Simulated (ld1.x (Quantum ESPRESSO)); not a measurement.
# Chromium: generating and testing a TM potential

Do these settings give a usable potential? It is generated, then checked for transferability, scattering, ghosts and hardness.

Method: ld1.x (Quantum ESPRESSO) 7.5, PBE, scalar-relativistic.

## Step 1: Starting point

Typed settings, in words:

```
element                 : chromium (Cr, Z = 24)
type                    : norm-conserving Troullier–Martins (Kleinman–Bylander form)
frozen core             : [Ar]
valence charge          : 6
reference configuration : 3d5 4s1 4p0
partial waves           : 4s (bound): rc 2.45 bohr; 4p (bound, empty): rc 3.50 bohr; 3d (bound): rc 0.95 bohr
local potential         : all-electron potential smoothed inside 1.30 bohr (lloc = -1)
core correction         : not asked for
```

The nodes and maxima of the atom's own shells, from an earlier all-electron run, set the scale for the radii.

All-electron outer shells of the reference configuration (PBE, scalar-relativistic, ld1.x):

| shell | level (eV) | outermost node (bohr) | outermost maximum (bohr) |
| --- | --- | --- | --- |
| 3s | -73.99 | 0.36 | 0.78 |
| 3p | -45.44 | 0.33 | 0.80 |
| 4s | -4.01 | 1.12 | 2.74 |
| 3d | -2.91 | – | 0.84 |
| 4p | -0.99 | 1.25 | 3.94 |

## Step 2: Generation

Cr.in

```
 &input
   title='Cr', zed=24., rel=1, dft='PBE', iswitch=3,
   config='[Ar] 3d5 4s1 4p0',
   nld=3, rlderiv=3.80, eminld=-2.0, emaxld=5.0, deld=0.02
 /
 &inputp
   pseudotype=2, tm=.true., lloc=-1, rcloc=1.30,
   nlcc=.false.,
   file_pseudopw='Cr.UPF', file_wfcaegen='ae.wfc', file_wfcncgen='nc.wfc', file_beta='beta', file_chi='chi'
 /
3
4S  1  0   1.00   0.00  2.45  2.45  0.0
4P  2  1   0.00   0.00  3.50  3.50  0.0
3D  3  2   5.00   0.00  0.95  0.95  0.0
 &test
   configts(1)='3d5 4s1 4p0'
 /
```

Run with:

```console
$ ld1.x < Cr.in > Cr.out
```

What the program wrote to Cr.out (without the banner and most projector matrices):

```text
     Program LD1 v.7.5
     --------------------------- All-electron run ----------------------------

     Cr
     scalar relativistic calculation

     atomic number is 24.00
     dft =PBE   lsd =0 sic =0 latt =0  beta=0.20 tr2=1.0E-14
     Exchange-correlation= PBE
                           (   1   4   3   4   0   0   0)
     mesh =1183 r(mesh) =  99.18097 a.u. xmin = -7.00 dx = 0.01250
     1 Ry =  13.60569312 eV, c = 137.03599908

     n l     nl                  e(Ry)          e(Ha)          e(eV)
     1 0     1S 1( 2.00)      -432.2430      -216.1215     -5880.9659
     2 0     2S 1( 2.00)       -49.0343       -24.5172      -667.1462
     2 1     2P 1( 6.00)       -41.2106       -20.6053      -560.6988
     3 0     3S 1( 2.00)        -5.4382        -2.7191       -73.9910
     3 1     3P 1( 6.00)        -3.3400        -1.6700       -45.4429
     3 2     3D 1( 5.00)        -0.2141        -0.1070        -2.9129
     4 0     4S 1( 1.00)        -0.2945        -0.1473        -4.0069
     4 1     4P 1( 0.00)        -0.0727        -0.0363        -0.9885

     final scf error:  2.9E-15 reached in  30 iterations

     Etot =   -2101.058399 Ry,   -1050.529200 Ha,  -28586.355814 eV

     Ekin =    2122.324354 Ry,    1061.162177 Ha,   28875.693865 eV
     Encl =   -5013.937674 Ry,   -2506.968837 Ha,  -68218.097330 eV
     Eh   =     887.776586 Ry,     443.888293 Ha,   12078.815786 eV
     Exc  =     -97.221665 Ry,     -48.610832 Ha,   -1322.768135 eV

     normalization and overlap integrals

     s(1S/1S) =  1.000000  <r> =   0.0636  <r2> =    0.0054  r(max) =   0.0417
     s(2S/2S) =  1.000000  <r> =   0.2931  <r2> =    0.1015  r(max) =   0.2428
     s(2P/2P) =  1.000000  <r> =   0.2598  <r2> =    0.0831  r(max) =   0.1988
     s(3S/3S) =  1.000000  <r> =   0.9019  <r2> =    0.9400  r(max) =   0.7764
     s(3P/3P) =  1.000000  <r> =   0.9660  <r2> =    1.1034  r(max) =   0.7961
     s(3D/3D) =  1.000000  <r> =   1.5165  <r2> =    3.3298  r(max) =   0.8369
     s(4S/4S) =  1.000000  <r> =   3.4357  <r2> =   13.7956  r(max) =   2.7441
     s(4P/4P) =  1.000000  <r> =   5.2574  <r2> =   33.3166  r(max) =   3.9430

     ------------------------ End of All-electron run ------------------------

     --------------------- Generating NC pseudopotential ---------------------

      Generating local potential from pseudized AE potential:
      Matching radius rcloc =   1.3000

      Local pseudo, rcloc= 1.313 Estimated cut-off energy=    14.45 Ry

      Wfc   4S  rcut= 2.452  Using Troullier-Martins method

      Wfc   4P  rcut= 3.480  Using Troullier-Martins method

      Wfc   3D  rcut= 0.948  Using Troullier-Martins method

     ------------------- End of pseudopotential generation -------------------

     [... the all-electron block is printed once more ...]


     Computing logarithmic derivative in   3.82178
     Computing logarithmic derivative in   3.82178
     Computing the partial wave expansion
     R is outside the sphere for l=    0 j= 0.00
     R is outside the sphere for l=    1 j= 0.00
     R is outside the sphere for l=    2 j= 0.00

     ---------------------- Testing the pseudopotential ----------------------

     Cr
     scalar relativistic calculation

     atomic number is 24.00   valence charge is  6.00
     dft =PBE   lsd =0 sic =0 latt =0  beta=0.20 tr2=1.0E-14
     mesh =1183 r(mesh) =  99.18097 xmin = -7.00 dx = 0.01250

     n l     nl             e AE (Ry)        e PS (Ry)    De AE-PS (Ry)
     3 2     3D   1( 5.00)       -0.21409       -0.21405       -0.00005
     1 0     4S   1( 1.00)       -0.29450       -0.29450        0.00000
     2 1     4P   1( 0.00)       -0.07265       -0.07265       -0.00000

     eps = 3.7E-15  iter = 14

     Etot =   -2101.058399 Ry,   -1050.529200 Ha,  -28586.355814 eV
     Etotps =   -19.432653 Ry,      -9.716326 Ha,    -264.394708 eV

     Ekin =      44.747743 Ry,      22.373872 Ha,     608.824060 eV
     Encl =     -64.175953 Ry,     -32.087977 Ha,    -873.158322 eV
     Ehrt =      19.478466 Ry,       9.739233 Ha,     265.018034 eV
     Ecxc =      -4.827707 Ry,      -2.413853 Ha,     -65.684294 eV
     Epseu=     -14.655202 Ry,      -7.327601 Ha,    -199.394186 eV

     ---------------------- End of pseudopotential test ----------------------
```

Run time: 1.1 s. Hardware: 1 thread of Neoverse-V2, shared host. This counts the later configuration tests of the new file too.

Partial waves on a coarse radial grid (AE all-electron, PS pseudo):

| r (bohr) | 4p AE | 4p PS | 3d AE | 3d PS |
| --- | --- | --- | --- | --- |
| 0.175 | 0.0851 | 0.0022 | 0.1496 | 0.0807 |
| 0.350 | -0.0205 | 0.0088 | 0.4556 | 0.4138 |
| 0.525 | -0.1214 | 0.0197 | 0.6767 | 0.7030 |
| 0.700 | -0.1517 | 0.0349 | 0.7814 | 0.7917 |
| 0.875 | -0.1270 | 0.0542 | 0.8006 | 0.8007 |
| 1.050 | -0.0733 | 0.0776 | 0.7725 | 0.7725 |
| 1.225 | -0.0086 | 0.1047 | 0.7227 | 0.7227 |
| 1.400 | 0.0574 | 0.1351 | 0.6656 | 0.6656 |
| 1.575 | 0.1198 | 0.1683 | 0.6083 | 0.6083 |
| 1.750 | 0.1765 | 0.2033 | 0.5539 | 0.5539 |
| 1.925 | 0.2268 | 0.2393 | 0.5039 | 0.5039 |
| 2.100 | 0.2707 | 0.2749 | 0.4586 | 0.4586 |
| 2.275 | 0.3087 | 0.3088 | 0.4177 | 0.4177 |
| 2.450 | 0.3410 | 0.3399 | 0.3809 | 0.3809 |
| 2.625 | 0.3682 | 0.3671 | 0.3477 | 0.3477 |
| 2.800 | 0.3906 | 0.3900 | 0.3178 | 0.3178 |
| 2.975 | 0.4087 | 0.4085 | 0.2907 | 0.2907 |
| 3.150 | 0.4229 | 0.4228 | 0.2661 | 0.2661 |
| 3.325 | 0.4334 | 0.4334 | 0.2437 | 0.2437 |
| 3.500 | 0.4409 | 0.4409 | 0.2233 | 0.2233 |
| 3.675 | 0.4455 | 0.4455 | 0.2047 | 0.2047 |
| 3.850 | 0.4476 | 0.4476 | 0.1876 | 0.1876 |
| 4.025 | 0.4475 | 0.4475 | 0.1720 | 0.1720 |
| 4.200 | 0.4456 | 0.4456 | 0.1578 | 0.1578 |
| 4.375 | 0.4420 | 0.4420 | 0.1447 | 0.1447 |
| 4.550 | 0.4371 | 0.4371 | 0.1328 | 0.1328 |

## Step 3: Testing the new file in other configurations

Cr.test.in

```
 &input
   title='Cr', zed=24., rel=1, dft='PBE', iswitch=2,
   config='[Ar] 3d5 4s1 4p0'
 /
 &test
   file_pseudo='Cr.UPF', nconf=8,
   configts(1)='3d5 4s1 4p0',
   configts(2)='3d5 4s0 4p0',
   configts(3)='3d4 4s0 4p0',
   configts(4)='3d3 4s0 4p0',
   configts(5)='3d5 4s0.5 4p0',
   configts(6)='3d6 4s0 4p0',
   configts(7)='3d5 4s0 4p1',
   configts(8)='3d5.5 4s0.5 4p0'
 /
```

Run with:

```console
$ ld1.x < Cr.test.in > Cr.test.out
```

Cr.test.out, the pseudopotential blocks, each with the warnings that came before it:

```text
     ---------------------- Testing the pseudopotential ----------------------

     Cr
     scalar relativistic calculation

     atomic number is 24.00   valence charge is  6.00
     dft =PBE   lsd =0 sic =0 latt =0  beta=0.20 tr2=1.0E-14
     mesh =1183 r(mesh) =  99.18097 xmin = -7.00 dx = 0.01250

     n l     nl             e AE (Ry)        e PS (Ry)    De AE-PS (Ry)
     3 2     3D   1( 5.00)       -0.21409       -0.21405       -0.00005
     1 0     4S   1( 1.00)       -0.29450       -0.29450        0.00000
     2 1     4P   1( 0.00)       -0.07265       -0.07265       -0.00000

     eps = 2.8E-15  iter = 14

     Etot =   -2101.058399 Ry,   -1050.529200 Ha,  -28586.355814 eV
     Etotps =   -19.432653 Ry,      -9.716326 Ha,    -264.394708 eV

     Ekin =      44.747743 Ry,      22.373872 Ha,     608.824060 eV
     Encl =     -64.175953 Ry,     -32.087976 Ha,    -873.158322 eV
     Ehrt =      19.478466 Ry,       9.739233 Ha,     265.018034 eV
     Ecxc =      -4.827707 Ry,      -2.413853 Ha,     -65.684294 eV
     Epseu=     -14.655202 Ry,      -7.327601 Ha,    -199.394186 eV

     ---------------------- End of pseudopotential test ----------------------

     ---------------------- Testing the pseudopotential ----------------------

     Cr
     scalar relativistic calculation

     atomic number is 24.00   valence charge is  6.00
     dft =PBE   lsd =0 sic =0 latt =0  beta=0.20 tr2=1.0E-14
     mesh =1183 r(mesh) =  99.18097 xmin = -7.00 dx = 0.01250

     n l     nl             e AE (Ry)        e PS (Ry)    De AE-PS (Ry)
     3 2     3D   1( 5.00)       -0.72577       -0.71801       -0.00776  !
     1 0     4S   1( 0.00)       -0.73147       -0.72737       -0.00410
     2 1     4P   1( 0.00)       -0.44104       -0.44022       -0.00082

     eps = 1.1E-16  iter =  9

     Etot =   -2100.551196 Ry,   -1050.275598 Ha,  -28579.454958 eV
     Etotps =   -18.926456 Ry,      -9.463228 Ha,    -257.507558 eV
     dEtot_ae =       0.507204 Ry
     dEtot_ps =       0.506196 Ry,   Delta E=       0.001007 Ry

     Ekin =      46.008875 Ry,      23.004437 Ha,     625.982628 eV
     Encl =     -61.625523 Ry,     -30.812762 Ha,    -838.457961 eV
     Ehrt =      16.670759 Ry,       8.335379 Ha,     226.817225 eV
     Ecxc =      -4.584472 Ry,      -2.292236 Ha,     -62.374918 eV
     Epseu=     -15.396094 Ry,      -7.698047 Ha,    -209.474532 eV

     ---------------------- End of pseudopotential test ----------------------

     Warning: n=2, l=1 expected 0 nodes, found 1
     ---------------------- Testing the pseudopotential ----------------------

     Cr
     scalar relativistic calculation

     atomic number is 24.00   valence charge is  6.00
     dft =PBE   lsd =0 sic =0 latt =0  beta=0.20 tr2=1.0E-14
     mesh =1183 r(mesh) =  99.18097 xmin = -7.00 dx = 0.01250

     n l     nl             e AE (Ry)        e PS (Ry)    De AE-PS (Ry)
     3 2     3D   1( 4.00)       -1.67988       -1.67762       -0.00226
     1 0     4S   1( 0.00)       -1.37009       -1.34767       -0.02242  !
     2 1     4P   1( 0.00)       -0.98872       -1.24413        0.25540  !

     eps = 6.5E-15  iter =  8

     Etot =   -2099.371357 Ry,   -1049.685678 Ha,  -28563.402430 eV
     Etotps =   -17.754087 Ry,      -8.877044 Ha,    -241.556664 eV
     dEtot_ae =       1.687043 Ry
     dEtot_ps =       1.678565 Ry,   Delta E=       0.008477 Ry

     Ekin =      43.072651 Ry,      21.536325 Ha,     586.033270 eV
     Encl =     -54.290500 Ry,     -27.145250 Ha,    -738.659877 eV
     Ehrt =      12.166848 Ry,       6.083424 Ha,     165.538394 eV
     Ecxc =      -3.886749 Ry,      -1.943374 Ha,     -52.881909 eV
     Epseu=     -14.816338 Ry,      -7.408169 Ha,    -201.586542 eV

     ---------------------- End of pseudopotential test ----------------------

     Warning: n=1, l=0 expected 0 nodes, found 1
     ---------------------- Testing the pseudopotential ----------------------

     Cr
     scalar relativistic calculation

     atomic number is 24.00   valence charge is  6.00
     dft =PBE   lsd =0 sic =0 latt =0  beta=0.20 tr2=1.0E-14
     mesh =1183 r(mesh) =  99.18097 xmin = -7.00 dx = 0.01250

     n l     nl             e AE (Ry)        e PS (Ry)    De AE-PS (Ry)
     3 2     3D   1( 3.00)       -2.87533       -2.91373        0.03840  !
     1 0     4S   1( 0.00)       -2.13084       -2.13084        0.00000
     2 1     4P   1( 0.00)       -1.66504       -1.66504        0.00000

     eps = 8.6E-16  iter =  9

     Etot =   -2097.111372 Ry,   -1048.555686 Ha,  -28532.653769 eV
     Etotps =   -15.479035 Ry,      -7.739518 Ha,    -210.603001 eV
     dEtot_ae =       3.947027 Ry
     dEtot_ps =       3.953618 Ry,   Delta E=      -0.006590 Ry

     Ekin =      37.068434 Ry,      18.534217 Ha,     504.341735 eV
     Encl =     -44.011461 Ry,     -22.005731 Ha,    -598.806438 eV
     Ehrt =       7.585492 Ry,       3.792746 Ha,     103.205872 eV
     Ecxc =      -2.964069 Ry,      -1.482034 Ha,     -40.328209 eV
     Epseu=     -13.157430 Ry,      -6.578715 Ha,    -179.015961 eV

     ---------------------- End of pseudopotential test ----------------------

     ---------------------- Testing the pseudopotential ----------------------

     Cr
     scalar relativistic calculation

     atomic number is 24.00   valence charge is  6.00
     dft =PBE   lsd =0 sic =0 latt =0  beta=0.20 tr2=1.0E-14
     mesh =1183 r(mesh) =  99.18097 xmin = -7.00 dx = 0.01250

     n l     nl             e AE (Ry)        e PS (Ry)    De AE-PS (Ry)
     3 2     3D   1( 5.00)       -0.45608       -0.45360       -0.00249
     1 0     4S   1( 0.50)       -0.50443       -0.50386       -0.00057
     2 1     4P   1( 0.00)       -0.24687       -0.24695        0.00008

     eps = 3.3E-15  iter = 30

     Etot =   -2100.859459 Ry,   -1050.429729 Ha,  -28583.649091 eV
     Etotps =   -19.233756 Ry,      -9.616878 Ha,    -261.688579 eV
     dEtot_ae =       0.198940 Ry
     dEtot_ps =       0.198897 Ry,   Delta E=       0.000044 Ry

     Ekin =      45.333499 Ry,      22.666750 Ha,     616.793681 eV
     Encl =     -62.967293 Ry,     -31.483646 Ha,    -856.713664 eV
     Ehrt =      18.085842 Ry,       9.042921 Ha,     246.070412 eV
     Ecxc =      -4.706436 Ry,      -2.353218 Ha,     -64.034330 eV
     Epseu=     -14.979367 Ry,      -7.489684 Ha,    -203.804677 eV

     ---------------------- End of pseudopotential test ----------------------

     ---------------------- Testing the pseudopotential ----------------------

     Cr
     scalar relativistic calculation

     atomic number is 24.00   valence charge is  6.00
     dft =PBE   lsd =0 sic =0 latt =0  beta=0.20 tr2=1.0E-14
     mesh =1183 r(mesh) =  99.18097 xmin = -7.00 dx = 0.01250

     n l     nl             e AE (Ry)        e PS (Ry)    De AE-PS (Ry)
     3 2     3D   1( 6.00)       -0.09794       -0.09844        0.00050
     1 0     4S   1( 0.00)       -0.26129       -0.26552        0.00423
     2 1     4P   1( 0.00)       -0.06238       -0.06238        0.00000

     eps = 7.3E-15  iter = 17

     Etot =   -2100.931120 Ry,   -1050.465560 Ha,  -28584.624093 eV
     Etotps =   -19.302839 Ry,      -9.651419 Ha,    -262.628499 eV
     dEtot_ae =       0.127279 Ry
     dEtot_ps =       0.129814 Ry,   Delta E=      -0.002535 Ry

     Ekin =      46.630096 Ry,      23.315048 Ha,     634.434773 eV
     Encl =     -65.763135 Ry,     -32.881567 Ha,    -894.753028 eV
     Ehrt =      20.167874 Ry,      10.083937 Ha,     274.397909 eV
     Ecxc =      -4.981688 Ry,      -2.490844 Ha,     -67.779312 eV
     Epseu=     -15.355987 Ry,      -7.677993 Ha,    -208.928840 eV

     ---------------------- End of pseudopotential test ----------------------

     ---------------------- Testing the pseudopotential ----------------------

     Cr
     scalar relativistic calculation

     atomic number is 24.00   valence charge is  6.00
     dft =PBE   lsd =0 sic =0 latt =0  beta=0.20 tr2=1.0E-14
     mesh =1183 r(mesh) =  99.18097 xmin = -7.00 dx = 0.01250

     n l     nl             e AE (Ry)        e PS (Ry)    De AE-PS (Ry)
     3 2     3D   1( 5.00)       -0.31390       -0.31057       -0.00333
     1 0     4S   1( 0.00)       -0.36372       -0.36232       -0.00140
     2 1     4P   1( 1.00)       -0.12692       -0.12676       -0.00016

     eps = 4.1E-16  iter = 12

     Etot =   -2100.829013 Ry,   -1050.414507 Ha,  -28583.234856 eV
     Etotps =   -19.203729 Ry,      -9.601864 Ha,    -261.280040 eV
     dEtot_ae =       0.229386 Ry
     dEtot_ps =       0.228924 Ry,   Delta E=       0.000462 Ry

     Ekin =      45.553402 Ry,      22.776701 Ha,     619.785614 eV
     Encl =     -63.823192 Ry,     -31.911596 Ha,    -868.358764 eV
     Ehrt =      18.910987 Ry,       9.455493 Ha,     257.297079 eV
     Ecxc =      -4.760036 Ry,      -2.380018 Ha,     -64.763585 eV
     Epseu=     -15.084890 Ry,      -7.542445 Ha,    -205.240384 eV

     ---------------------- End of pseudopotential test ----------------------

     ---------------------- Testing the pseudopotential ----------------------

     Cr
     scalar relativistic calculation

     atomic number is 24.00   valence charge is  6.00
     dft =PBE   lsd =0 sic =0 latt =0  beta=0.20 tr2=1.0E-14
     mesh =1183 r(mesh) =  99.18097 xmin = -7.00 dx = 0.01250

     n l     nl             e AE (Ry)        e PS (Ry)    De AE-PS (Ry)
     3 2     3D   1( 5.50)       -0.14274       -0.14194       -0.00080
     1 0     4S   1( 0.50)       -0.27284       -0.27479        0.00195
     2 1     4P   1( 0.00)       -0.06427       -0.06544        0.00117

     eps = 8.1E-15  iter = 26

     Etot =   -2101.005039 Ry,   -1050.502520 Ha,  -28585.629816 eV
     Etotps =   -19.378454 Ry,      -9.689227 Ha,    -263.657297 eV
     dEtot_ae =       0.053360 Ry
     dEtot_ps =       0.054199 Ry,   Delta E=      -0.000839 Ry

     Ekin =      45.803354 Ry,      22.901677 Ha,     623.186376 eV
     Encl =     -65.114457 Ry,     -32.557229 Ha,    -885.927325 eV
     Ehrt =      19.897723 Ry,       9.948861 Ha,     270.722309 eV
     Ecxc =      -4.918654 Ry,      -2.459327 Ha,     -66.921699 eV
     Epseu=     -15.046419 Ry,      -7.523209 Ha,    -204.716958 eV

     ---------------------- End of pseudopotential test ----------------------
```

The tests as a table, with energies relative to 3d5 4s1 4p0. A star marks tests that logged a warning.

| valence configuration | charge | ΔE all-electron (eV) | error AE − PS (meV) |
| --- | --- | --- | --- |
| 3d5 4s0 4p0 | +1 | 6.901 | +14 |
| 3d4 4s0 4p0 * | +2 | 22.953 | +115 |
| 3d3 4s0 4p0 * | +3 | 53.702 | -90 |
| 3d5 4s0.5 4p0 | +0.5 | 2.707 | +0.6 |
| 3d6 4s0 4p0 | 0 | 1.732 | -34 |
| 3d5 4s0 4p1 | 0 | 3.121 | +6.3 |
| 3d5.5 4s0.5 4p0 | 0 | 0.726 | -11 |

## Step 4: Does it scatter like the atom?

Taken from the files of the generation run. The phase is arctan(r·u′/u) with u = r·R, unwrapped, with energies in Ry. A pole is an energy at which the radial function vanishes at the test radius. The pseudo phase is shifted by a multiple of π to meet the all-electron one at the reference energy. Levels narrower than the energy grid can be missing from the poles. The last column is the largest difference on the grid between −1 and +1 Ry.

```tsv
channel	radius (bohr)	reference (Ry)	poles AE	poles PS	window around the reference with phases within 0.05 rad (Ry)	largest difference near zero (rad)
s	3.82	-0.29	0.21, 3.60	0.21, 3.20	below 1.2	0.011
p	3.82	-0.07	0.78, 4.25	0.32, 0.87, 4.44	below 0.2	3.113
d	3.82	-0.21	-0.17, 1.85	-0.17, 1.86	below 3.2	0.005
```

Phases (rad) along the scan:

| E (Ry) | p AE | p PS | s AE | s PS |
| --- | --- | --- | --- | --- |
| -2.00 | 1.373 | 1.373 | 1.361 | 1.361 |
| -1.52 | 1.339 | 1.338 | 1.316 | 1.316 |
| -1.04 | 1.277 | 1.276 | 1.218 | 1.218 |
| -0.56 | 1.123 | 1.121 | 0.741 | 0.741 |
| -0.08 | 0.120 | 0.120 | -1.358 | -1.358 |
| 0.40 | -1.379 | -4.389 | -1.644 | -1.646 |
| 0.88 | -1.603 | -4.715 | -1.801 | -1.811 |
| 1.36 | -1.734 | -4.837 | -2.151 | -2.245 |
| 1.84 | -1.964 | -4.997 | -3.880 | -4.109 |
| 2.32 | -3.345 | -5.649 | -4.473 | -4.535 |
| 2.80 | -4.411 | -7.391 | -4.612 | -4.653 |
| 3.28 | -4.588 | -7.685 | -4.680 | -4.722 |
| 3.76 | -4.663 | -7.781 | -4.728 | -4.786 |
| 4.24 | -4.711 | -7.836 | -4.771 | -4.886 |
| 4.72 | -4.752 | -7.878 | -4.824 | -5.314 |

## Step 5: Plane-wave convergence, by spherical Bessel functions

A separate test, outside the generator: the pseudo-atom's Hamiltonian at the reference potential is diagonalised in spherical Bessel functions j_l(qr) that vanish at 20 bohr, with q² up to the cutoff.

All-electron valence levels (Ry): 4s -0.2945, 4p -0.0727, 3d -0.2141. The lowest levels of each channel (Ry) by cutoff; the last column sums, over occupied levels, occupation times the distance from the level at 400 Ry. A positive value at high cutoff is not a bound level.

| cutoff (Ry) | s #1 | s #2 | p #1 | d #1 | f #1 | Σ f·Δε (mRy) |
| --- | --- | --- | --- | --- | --- | --- |
| 8 | -1.1329 | -0.2907 | -0.0726 | 0.0491 | 0.1056 | 1319.8 |
| 21 | -4.6296 | -0.2945 | -0.0726 | 0.0479 | 0.1056 | 1309.8 |
| 45 | -5.1783 | -0.2945 | -0.0726 | 0.0449 | 0.1056 | 1294.8 |
| 90 | -5.2032 | -0.2945 | -0.0726 | -0.0569 | 0.1056 | 786.0 |
| 160 | -5.2033 | -0.2945 | -0.0726 | -0.2079 | 0.1056 | 30.7 |
| 180 | -5.2033 | -0.2945 | -0.0726 | -0.2126 | 0.1056 | 7.5 |
| 230 | -5.2033 | -0.2945 | -0.0726 | -0.2139 | 0.1056 | 0.7 |
| 300 | -5.2033 | -0.2945 | -0.0726 | -0.2140 | 0.1056 | 0.2 |
| 400 | -5.2033 | -0.2945 | -0.0726 | -0.2141 | 0.1056 | 0.0 |

The sum stays within 10 mRy from 180 Ry and within 1 mRy from 230 Ry. The sum leaves out empty levels, which can need more. Ghost test: ghost state, bound below the all-electron valence or empty levels of the same l: s at -70.8 eV.

## Step 6: Outcome

| quantity | value |
| --- | --- |
| cutoffs for 10 and 1 mRy, occupied levels | 180 Ry and 230 Ry |
| bound ghosts | s at -70.79 eV |
| largest test error (AE − PS) | +115 meV, for 3d4 4s0 4p0 (one of 2 tests with a warning) |
| largest phase difference near zero energy, channels read | 3.113 rad |

A bound ghost (s) makes it unfit for use: electrons can fall into a state that the atom doesn't have. Close by lies the frozen 3s level (-74.0 eV). The worst unpolarised test, 3d4 4s0 4p0, is off by 115 meV on 23.0 eV; by total energies transferability rates as poor. It counts as very hard, with 180 Ry needed at the looser tolerance. The slowest occupied level is 3d: taken alone it needs 200 Ry to come within 1 mRy, against 15 Ry for 4s. Of the channels read, p scatters worst near zero energy, by up to 3.11 rad. A step near π is an extra or missing state, not a misfit of shape. The pseudo curves have a pole with no partner nearby in the atom's: p at 0.32 Ry. At positive energy that is a spurious or a displaced resonance.
